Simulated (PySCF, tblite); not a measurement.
# C7H5FSe2: geometry, infrared bands and NMR shifts

What infrared bands and NMR shifts should C7H5FSe2 (`CC#CC1=C[Se]C=C(F)[Se]1`) show?

Computed with tblite 0.8.0 and PySCF 2.14.0, with density-fitted response routines of our own, on a single molecule in the gas phase. Atoms count from 0, in the outputs and in this text.

### 1 The starting structure

15 atoms, charge 0, multiplicity 1; geometry from: force field or distance geometry start.

Bonds of the start (Å): C0–C1 1.45, C1–C2 1.22, C2–C3 1.43, C3–C4 1.32, C4–Se5 1.93, Se5–C6 1.93, C6–C7 1.34, C7–F8 1.36, C7–Se9 1.94, Se9–C3 1.94, C0–H10 1.11, C0–H11 1.12, C0–H12 1.12, C4–H13 1.08, C6–H14 1.09.

### 2 Geometry optimisation with GFN2-xTB

What the job is given:

```
{"job": {"kind": "relax", "xc": "GFN2-xTB", "basis": "xTB"}, "charge": 0, "multiplicity": 1}
C     -3.540500     0.206800     0.697300
C     -2.172500     0.042800     0.239000
C     -1.019900    -0.106500    -0.118000
C      0.328200    -0.264800    -0.570200
C      0.997000     0.751000    -1.092000
Se     2.864800     0.581600    -1.538500
C      3.240800     0.014300     0.268300
C      2.577000    -1.011700     0.814600
F      2.755600    -1.334800     2.120300
Se     1.218700    -1.947800    -0.209700
H     -3.624900    -0.046800     1.773800
H     -4.217600    -0.462900     0.116000
H     -3.864800     1.265200     0.555700
H      0.531400     1.721300    -1.213600
H      3.922100     0.600300     0.883200
```

The run is started by

```bash
OMP_NUM_THREADS=1 python probes_run.py task.json out
```

This one command runs all jobs of the session in turn.

The program printed:

```text
step      E/eV     max force
  0    -775.10354    1.392
  1    -775.16276    1.325
  2    -775.19333    2.122
  3    -775.22948    0.413
  4    -775.24142    0.313
  5    -775.25378    0.308
  6    -775.26724    0.343
  7    -775.27674    0.266
  8    -775.28355    0.195
  9    -775.28885    0.234
 10    -775.29456    0.218
 11    -775.30170    0.241
 12    -775.31040    0.254
 13    -775.31944    0.246
 14    -775.32681    0.211
 15    -775.33160    0.151
 16    -775.33447    0.117
 17    -775.33673    0.114
 18    -775.33882    0.125
 19    -775.34035    0.108
 20    -775.34136    0.090
 21    -775.34220    0.070
 22    -775.34312    0.077
 23    -775.34406    0.075
 24    -775.34492    0.078
 25    -775.34570    0.065
 26    -775.34647    0.078
 27    -775.34717    0.060
 28    -775.34776    0.052
 29    -775.34825    0.051
 30    -775.34876    0.070
 31    -775.34937    0.075
 32    -775.35007    0.083
 33    -775.35074    0.076
 34    -775.35130    0.065
 35    -775.35179    0.056
 36    -775.35228    0.060
 37    -775.35286    0.076
 38    -775.35357    0.076
 39    -775.35437    0.075
 40    -775.35526    0.089
 41    -775.35628    0.078
 42    -775.35745    0.114
 43    -775.35869    0.146
 44    -775.35993    0.135
 45    -775.36122    0.121
 46    -775.36256    0.113
 47    -775.36371    0.086
 48    -775.36436    0.051
 49    -775.36459    0.037
 50    -775.36470    0.037
 51    -775.36479    0.028
 52    -775.36488    0.021
 53    -775.36495    0.015
 54    -775.36499    0.015
 55    -775.36502    0.017
 56    -775.36507    0.022
 57    -775.36514    0.028
 58    -775.36523    0.024
 59    -775.36531    0.017
 60    -775.36538    0.016
 61    -775.36544    0.020
 62    -775.36551    0.026
 63    -775.36560    0.025
 64    -775.36569    0.026
 65    -775.36576    0.021
 66    -775.36583    0.019
 67    -775.36593    0.023
 68    -775.36605    0.025
 69    -775.36617    0.019
 70    -775.36626    0.022
 71    -775.36633    0.023
 72    -775.36640    0.022
 73    -775.36647    0.022
 74    -775.36653    0.014
 75    -775.36656    0.014
 76    -775.36658    0.014
 77    -775.36661    0.016
 78    -775.36664    0.013
 79    -775.36668    0.015
 80    -775.36670    0.012
 81    -775.36671    0.007
```

Relaxation path: (not every step is listed)

```tsv
step	energy from step 0 (eV)	largest force (eV/Å)
0	0.0000	1.3918
1	-0.0592	1.3247
2	-0.0898	2.1220
3	-0.1259	0.4132
4	-0.1379	0.3127
5	-0.1502	0.3075
6	-0.1637	0.3428
7	-0.1732	0.2661
8	-0.1800	0.1949
14	-0.2233	0.2114
20	-0.2378	0.0902
26	-0.2429	0.0784
32	-0.2465	0.0825
38	-0.2500	0.0760
44	-0.2564	0.1346
50	-0.2612	0.0369
56	-0.2615	0.0220
62	-0.2620	0.0264
68	-0.2625	0.0252
74	-0.2630	0.0140
76	-0.2630	0.0144
77	-0.2631	0.0157
78	-0.2631	0.0135
79	-0.2631	0.0150
80	-0.2632	0.0121
81	-0.2632	0.0067
```

Distances of close pairs at the start and the end, largest changes first:

```tsv
bond	before (Å)	after (Å)	change (Å)
Se5–C6	1.931	1.893	-0.038
C7–Se9	1.942	1.906	-0.036
C4–Se5	1.928	1.898	-0.030
C2–C3	1.431	1.404	-0.026
C0–H12	1.116	1.090	-0.026
C0–H11	1.116	1.090	-0.026
C0–H10	1.109	1.090	-0.019
C3–Se9	1.938	1.951	+0.013
```

The next job starts from the end point, and lists it.

### 3 Infrared spectrum with GFN2-xTB

What the job is given:

```
{"job": {"kind": "ir", "xc": "GFN2-xTB", "basis": "xTB"}, "charge": 0, "multiplicity": 1}
C     -3.670739     0.182431     0.598524
C     -2.271515     0.078494     0.269428
C     -1.104156     0.007104    -0.022883
C      0.257640    -0.124331    -0.339720
C      0.945683     0.804549    -1.008159
Se     2.800368     0.739894    -1.407554
C      3.399734    -0.051367     0.204462
C      2.724486    -1.007447     0.829181
F      3.163941    -1.513887     1.995307
Se     1.064739    -1.780440     0.301106
H     -3.826747    -0.087849     1.642618
H     -4.248894    -0.494475    -0.030479
H     -4.020453     1.201788     0.437164
H      0.461291     1.708961    -1.350661
H      4.320208     0.344565     0.607927
```

The program printed:

```text
mode    cm-1     km/mol
  1       8.4      0.02
  2      35.8      0.50
  3      63.0      0.59
  4      86.5      0.13
  5     152.2      3.50
  6     204.2      0.62
  7     245.2      0.85
  8     250.5      6.26
  9     265.2      3.23
 10     286.6      1.31
 11     306.6      3.78
 12     347.6      3.48
 13     364.3     13.29
 14     403.1      1.58
 15     457.0      2.57
 16     464.6      0.75
 17     508.0      4.10
 18     667.8     18.39
 19     709.5     56.32
 20     723.0     19.70
 21     744.1     12.62
 22     843.4     40.51
 23    1013.8     10.75
 24    1021.0      7.96
 25    1037.0    202.39
 26    1133.2     17.62
 27    1149.6     13.46
 28    1228.1     16.51
 29    1384.5      3.35
 30    1442.5      7.96
 31    1443.2      8.52
 32    1565.8     27.84
 33    1605.2     36.16
 34    2342.9    162.80
 35    3002.1     13.18
 36    3006.3     13.29
 37    3011.3     22.69
 38    3038.7      9.44
 39    3057.0      3.81
```

The strongest bands and the atoms that carry them (share of the mass-weighted mode):

```tsv
cm⁻¹	km/mol	atoms
710	56.3	H14 46 %, C6 37 %
723	19.7	H13 68 %, C4 22 %
843	40.5	C3 49 %, C0 29 %
1037	202.4	C7 47 %, F8 34 %, C6 11 %
1566	27.8	C3 50 %, C4 35 %
1605	36.2	C7 49 %, C6 39 %
2343	162.8	C1 50 %, C2 48 %
3011	22.7	H10 40 %, H12 40 %, H11 18 %
```

### 4 Nuclear shieldings: PBE0/pcSseg-1

Same as in step 3 but for these lines:

```diff
@@ -1,2 +1,2 @@
-{"job": {"kind": "ir", "xc": "GFN2-xTB", "basis": "xTB"}, "charge": 0, "multiplicity": 1}
+{"job": {"kind": "nmr", "xc": "PBE0", "basis": "pcSseg-1"}, "charge": 0, "multiplicity": 1}
 C     -3.670739     0.182431     0.598524
```

With the program's defaults for keys left out, this is: GIAO PBE0/pcSseg-1 NMR shielding, non-relativistic, gas phase.

The program printed:

```text
coarse grid: 68584 points
cycle   1  E = -5170.9639502441  dE = -2.898e-01  |g| = 1.087e+00  |ddm| = 4.909e+00
cycle   2  E = -5170.9222497016  dE =  4.170e-02  |g| = 9.495e-01  |ddm| = 1.223e+00
cycle   3  E = -5171.0298016225  dE = -1.076e-01  |g| = 2.913e-01  |ddm| = 9.674e-01
cycle   4  E = -5171.0459039925  dE = -1.610e-02  |g| = 8.492e-02  |ddm| = 3.123e-01
cycle   5  E = -5171.0472230569  dE = -1.319e-03  |g| = 2.556e-02  |ddm| = 9.607e-02
cycle   6  E = -5171.0473617865  dE = -1.387e-04  |g| = 7.477e-03  |ddm| = 3.163e-02
cycle   7  E = -5171.0473725237  dE = -1.074e-05  |g| = 3.277e-03  |ddm| = 9.897e-03
cycle   8  E = -5171.0473750459  dE = -2.522e-06  |g| = 1.047e-03  |ddm| = 4.030e-03
final grid: 143072 points
cycle   9  E = -5171.0474348340  dE =  8.098e-07  |g| = 2.161e-03  |ddm| = 4.520e-03
cycle  10  E = -5171.0474302398  dE =  4.594e-06  |g| = 4.802e-03  |ddm| = 5.909e-03
cycle  11  E = -5171.0474359269  dE = -5.687e-06  |g| = 3.643e-04  |ddm| = 4.163e-03
cycle  12  E = -5171.0474359570  dE = -3.008e-08  |g| = 5.881e-05  |ddm| = 3.981e-04
cycle  13  E = -5171.0474359579  dE = -8.686e-10  |g| = 9.758e-06  |ddm| = 7.034e-05
converged SCF energy = -5171.0474359579

GIAO shielding tensors (ppm)
atom      isotropic    diamagn.    paramagn.     s11        s22        s33       span
  0 C      181.158     253.746     -72.587    173.739    174.095    195.642     21.903
  1 C       86.890     267.614    -180.724     17.449     28.914    214.307    196.858
  2 C      104.257     245.550    -141.293     11.801     17.745    283.226    271.424
  3 C       54.206     261.148    -206.942    -40.000     71.511    131.108    171.108
  4 C       45.889     249.476    -203.587    -52.688     44.558    145.798    198.486
  5 Se    1428.787    2996.655   -1567.869    985.549   1385.750   1915.061    929.513
  6 C       76.748     257.141    -180.392    -11.522     87.595    154.172    165.693
  7 C       14.534     250.972    -236.438    -71.656     39.261     75.998    147.654
  8 F      244.886     472.722    -227.836    125.332    259.231    350.095    224.762
  9 Se    1243.757    2995.804   -1752.047    513.742   1535.750   1681.781   1168.039
 10 H       29.479      28.630       0.850     24.107     27.965     36.366     12.259
 11 H       29.385      27.676       1.709     24.167     27.793     36.195     12.028
 12 H       29.519      28.292       1.227     24.201     27.728     36.629     12.428
 13 H       24.713      31.376      -6.663     19.813     26.492     27.834      8.021
 14 H       25.565      28.242      -2.677     20.368     26.107     30.221      9.853
```

It took 3.8 min on 1 thread of Intel Xeon at 2.50GHz, shared host; peak memory 1.1 GiB.

Shifts follow as δ = σ(reference) − σ, with reference shieldings (ppm) from runs at the same level and on the same kind of geometry: 1H TMS 31.72, 13C TMS 186.9, 19F CFCl3 170.9, 77Se Me2Se 1758. The references are single molecules in the gas phase, so shifts against H2O, NH3, PH3, H3PO4 or CFCl3 are not on the usual liquid scales and can be off by tens of ppm. Atoms listed in one row are averaged.

```tsv
atoms	environment	σ (ppm)	δ (ppm)
C7	fully substituted alkene carbon	14.5	172.4
C4	alkene CH	45.9	141.0
C3	fully substituted alkene carbon	54.2	132.7
C6	alkene CH	76.7	110.2
C1	alkyne carbon	86.9	100.0
C2	alkyne carbon	104.3	82.7
C0	propargylic methyl carbon	181.2	5.8
H13	hydrogen on an alkene CH	24.71	7.00
H14	hydrogen on an alkene CH	25.57	6.15
H10, H11, H12	hydrogen on a propargylic methyl carbon	29.46	2.26
Se9	selenium bonded to 2 C, in a 6-membered ring	1244	515
Se5	selenium bonded to 2 C, in a 6-membered ring	1429	330
F8	vinylic fluorine	244.9	-73.9
```

Charges from the same density, by scheme (e):

```tsv
atoms	Mulliken	IAO	Hirshfeld	ESP fit
C0	-0.19	-0.44	-0.09	-0.52
C1	-0.21	-0.01	-0.03	0.16
C2	0.29	-0.08	-0.08	-0.24
C3	-0.51	-0.13	-0.04	0.07
C4	-0.12	-0.30	-0.09	-0.29
Se5	0.11	0.29	0.10	0.04
C6	-0.22	-0.37	-0.13	-0.35
C7	0.21	0.14	0.04	0.17
F8	-0.26	-0.25	-0.08	-0.13
Se9	0.14	0.26	0.09	0.04
```

Mayer bond orders: C0–C1 1.24, C1–C2 2.25, C2–C3 0.98, C3–C4 1.70, C4–Se5 1.08, Se5–C6 1.03, C6–C7 1.73, C7–F8 0.93, C7–Se9 1.03, Se9–C3 1.08.

Ring of atoms C3, C4, Se5, C6, C7, Se9: NICS(0) -7.2, NICS(1) -4.9, NICS(1)zz -1.1 ppm (means of both faces).

The two faces differ (NICS(1)zz -4.4 and 2.2 ppm).

### 5 What came out

| quantity | value |
| --- | --- |
| strongest single infrared mode (GFN2-xTB) | 1037 cm⁻¹, 202 km/mol |
| zero-point energy (GFN2-xTB) | 56.6 kcal/mol |
| 13C shifts against TMS (PBE0/pcSseg-1) | 172.4, 141.0, 132.7, 110.2, 100.0, 82.7, 5.8 ppm |
| 1H shifts against TMS (PBE0/pcSseg-1, means over atoms taken as alike) | 7.00, 6.15, 2.26 ppm |
| 77Se shifts against Me2Se (PBE0/pcSseg-1) | 515, 330 ppm |
| 19F shifts against CFCl3 (PBE0/pcSseg-1) | -73.9 ppm |

What this shows: Relaxing lowered the energy by 0.263 eV in 81 steps; the close pair that moved most is Se5–C6, from 1.931 to 1.893 Å. No mode is imaginary among the 39: a minimum at this level. The strongest single mode, at 1037 cm⁻¹, moves mainly C7 and F8. Unscaled tight-binding wavenumbers are off by several per cent, some by more. Its intensities can rank the bands wrongly. At PBE0/pcSseg-1: The largest span, 1168 ppm, is at Se9, where the paramagnetic term is -1752 ppm. Spin-orbit coupling is left out, which matters for shieldings and couplings at and beside the heavy atoms.
